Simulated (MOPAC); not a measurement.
**PM7- run of SiHF3 (SMILES F[SiH](F)F)**

What is the vertical ionisation energy of SiHF3 at PM7-? 

The results are computed with MOPAC 23.2.5.

10 further runs of the same task are left out: 10 set aside as unsound or not needed.

## 1. Starting point

The species is SiHF3 (5 atoms), meant as a singlet with charge 0. SMILES: `F[SiH](F)F`. The shape was relaxed beforehand at PM7-.

Bond lengths: F1–Si2 1.561 Å, Si2–F3 1.561 Å, Si2–F4 1.561 Å, Si2–H5 1.468 Å. Angles: F1–Si2–F3 106.5°, F1–Si2–F4 106.5°, F3–Si2–F4 106.5°, F1–Si2–H5 112.3°, F3–Si2–H5 112.3°, F4–Si2–H5 112.3°.

## 2. Vibrational wavenumbers at PM7-

input.mop reads:

```
FORCE THERMO(200,600,200) PM7- AUX(PRECISION=6) THREADS=1
F3HSi frequencies
F[SiH](F)F
F -0.459195 1 -0.096239 1 1.459629 1
Si 0.064623 1 -0.006054 1 -0.008410 1
F -0.611333 1 1.249756 1 -0.643796 1
F -0.510821 1 -1.247101 1 -0.760948 1
H 1.530088 1 0.055866 1 -0.074459 1
```

On the command line:

```console
$ mopac input.mop
```

input.out:

```text
MOPAC v23.2.5
PM7- CALCULATION RESULTS
[...]
           Empirical Formula: H F3 Si  =     5 atoms
      MOLECULAR POINT GROUP   :   C3v
[...]
 DIPOLE           X         Y         Z       TOTAL
 POINT-CHG.     1.312    -1.757     2.670     3.455
 HYBRID        -0.596     0.798    -1.213     1.570
 SUM            0.716    -0.958     1.457     1.885
          GRADIENT NORM =   0.03659
[...]
          ZERO POINT ENERGY      10.642 KCAL/MOL
[...]
 FREQUENCY           245.78         F 1 -- Si2         +34.0% (108.8%)      0.0%
[...]
 FREQUENCY           342.85         F 1 -- Si2         +27.7% (114.3%)      0.0%
[...]
 FREQUENCY           769.25         Si2 -- H 5         +96.4% ( 95.4%)      0.0%
[...]
 FREQUENCY           839.85         F 1 -- Si2         +31.3% ( 65.3%)     67.1%
[...]
 FREQUENCY           952.58         Si2 -- F 4         +43.0% ( 86.4%)     95.3%
[...]
 FREQUENCY          2326.05         Si2 -- H 5         +99.4% (100.0%)    100.0%
[...]
   TEMP. (K)   PARTITION FUNCTION   H.O.F.    ENTHALPY  HEAT CAPACITY ENTROPY
                                   KCAL/MOL   CAL/MOLE    CAL/K/MOL  CAL/K/MOL
 298.00  VIB.     0.2794D+01                  1056.6800     7.9857     5.5877
         ROT.     0.1929D+05                   888.2803     2.9808    22.5894
         INT.     0.5390D+05                  1944.9603    10.9665    28.1770
         TRA.     0.7722D+27                  1480.4672     4.9680    39.2693
         TOT.                     -282.558    3425.4275    15.9345    67.4463
 200.00  VIB.     0.1609D+01                   409.0545     5.1637     2.9899
         ROT.     0.1061D+05                   596.1613     2.9808    21.4007
[...]
           FORCE CONSTANT IN CARTESIAN COORDINATES (Millidynes/A)
    ATOM   CHEMICAL       X               Y               Z
   NUMBER   SYMBOL  FORCE CONSTANT  FORCE CONSTANT  FORCE CONSTANT
      1       F        5.732673        0.316483        0.328993
      2      Si        7.328717        7.203049        6.830557
      3       F        0.746864        5.302292        0.328993
      4       F        0.746366        1.094798        4.536986
      5       H        0.729253        1.048364        1.994243
[...]
 * JOB ENDED NORMALLY *
[...]
```

Run time: 0.06 s. Hardware: 1 thread of Arm Neoverse V1, shared host.

## 3. The doublet cation: the energy at PM7-

mol.mop reads:

```
pm7- disp charge=1 1scf uhf threads=1 aux(precision=6)
energy of F3HSi

F -0.459195 1 -0.096239 1 1.459629 1
Si 0.064623 1 -0.006054 1 -0.008410 1
F -0.611333 1 1.249756 1 -0.643796 1
F -0.510821 1 -1.247101 1 -0.760948 1
H 1.530088 1 0.055866 1 -0.074459 1
```

On the command line:

```console
$ mopac mol.mop
```

mol.out (excerpt; [...] marks lines left out):

```text
MOPAC v23.2.5
PM7- CALCULATION RESULTS
[...]
           Empirical Formula: H F3 Si  =     5 atoms
      MOLECULAR POINT GROUP   :   C3v
[...]
     SCF FIELD WAS ACHIEVED
[...]
                              SUM =         44.68586 KCAL/MOL = FINAL HEAT OF FORMATION
          TOTAL ENERGY            =      -1503.62557 EV
          ELECTRONIC ENERGY       =      -3027.17379 EV
          CORE-CORE REPULSION     =       1523.54822 EV
          COSMO AREA              =         91.47 SQUARE ANGSTROMS
          COSMO VOLUME            =         77.64 CUBIC ANGSTROMS
          IONIZATION POTENTIAL    =         21.255854 EV
          ALPHA SOMO LUMO (EV)    =        -21.256 -7.089
          BETA  SOMO LUMO (EV)    =        -22.130-13.923
          NO. OF ALPHA ELECTRONS  =         13
          NO. OF BETA  ELECTRONS  =         12
          MOLECULAR WEIGHT        =         86.0886         POINT GROUP:  C3v
[...]
                             CARTESIAN COORDINATES
   1    F       -0.459195000    -0.096239000     1.459629000
   2   Si        0.064623000    -0.006054000    -0.008410000
   3    F       -0.611333000     1.249756000    -0.643796000
   4    F       -0.510821000    -1.247101000    -0.760948000
   5    H        1.530088000     0.055866000    -0.074459000
           Empirical Formula: H F3 Si  =     5 atoms
      MOLECULAR POINT GROUP   :   C3v
[...]
              NET ATOMIC CHARGES AND DIPOLE CONTRIBUTIONS
  ATOM NO.   TYPE          CHARGE      No. of ELECS.   s-Pop       p-Pop       d-Pop
    1          F          -0.062277        7.0623     1.92550     5.13678
    2         Si           0.810689        3.1893     0.83815     2.02342     0.32774
    3          F          -0.062366        7.0624     1.92550     5.13687
    4          F          -0.062322        7.0623     1.92550     5.13682
    5          H           0.376276        0.6237     0.62372
 DIPOLE           X         Y         Z       TOTAL
 POINT-CHG.     4.979     0.211    -0.224     4.989
 HYBRID        -0.430    -0.018     0.019     0.431
 SUM            4.549     0.193    -0.205     4.558
[...]
                    (S**2)  =    0.756581
[...]
 * JOB ENDED NORMALLY *
[...]
```

It took 0.04 s on 1 thread of Arm Neoverse V1, shared host.

## 4. What came out

At PM7-:

| quantity | value |
| --- | --- |
| run 2, PM7-: heat of formation | -282.6 kcal/mol |
| doublet cation: total energy | -55.25722 Eh |
| doublet cation: HOMO energy (over α and β) | -21.26 eV |
| doublet cation: heat of formation | 44.7 kcal/mol |
| doublet cation: ⟨S²⟩ | 0.757 |
| vertical ionisation energy (to the doublet cation) | 14.191 eV |

What this shows: The vertical ionisation energy comes to 14.19 eV (327 kcal/mol).
